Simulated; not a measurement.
# ZrO2: the cost of one run

Computed with an electronic-structure code (DFT PBE+D3(BJ), scalar-relativistic, plane waves, PAW, unless a step's input says otherwise).

That is the level of the relaxation; later steps name their own.

## Step 1: The starting structure

It takes space group P-3m1 (No. 164, trigonal). Conventional cell: a = 3.266 Å, b = 3.266 Å, c = 32.000 Å, α = 90.00°, β = 90.00°, γ = 120.00°. Around Zr (site symmetry -3m) lie 6 O at 2.12 Å. O (site symmetry 3m) has 3 Zr at 2.12 Å as nearest neighbours.

Structure file:

```
Zr O
1.0
     3.26620    0.00000    0.00000
    -1.63310    2.82862    0.00000
     0.00000    0.00000   32.00000
Zr O
1 2
Direct
  0.00000 0.00000 0.50000
  0.33333 0.66667 0.53024
  0.66667 0.33333 0.46976
```

This sheet was relaxed beforehand with the same method; its gap on the mesh is 4.49 eV.

## Step 2: Band edges over the whole zone

File input.yaml:

```yaml
crystal:
  lattice:
    - [3.2662047887, 0.0, 0.0]
    - [-1.6331023943, 2.828616321, 0.0]
    - [0.0, 0.0, 32.0]
  atoms:
    - { symbol: Zr, position: [0.0, 0.0, 0.5] }
    - { symbol: O, position: [0.3333333333, 0.6666666667, 0.5302432418] }
    - { symbol: O, position: [0.6666666667, 0.3333333333, 0.4697567582] }
  periodic: [true, true, false]
basis:
  ecutwfc: 420
kpoints:
  mp_grid: { grid: [9, 9, 1] }
  band_path: { path: [VBM, CBM], npoints: 2 }
hamiltonian:
  xc: pbe
  dispersion: d3bj
scf:
  occupations: { method: gaussian, width: 0.02 }
output:
  forces: true
  stress: true
  eigenvalues: true
```

Command:

```
$ dft run input.yaml --threads 1 --pin off --max-ram 2560MiB --backend cpu --events-out ev --progress --plain --runs-dir out
```

What time and memory should one allow on 1 thread of Intel Xeon 6975P-C (Granite Rapids), shared host?

About 4.8 s, with a peak of 0.52 GiB.
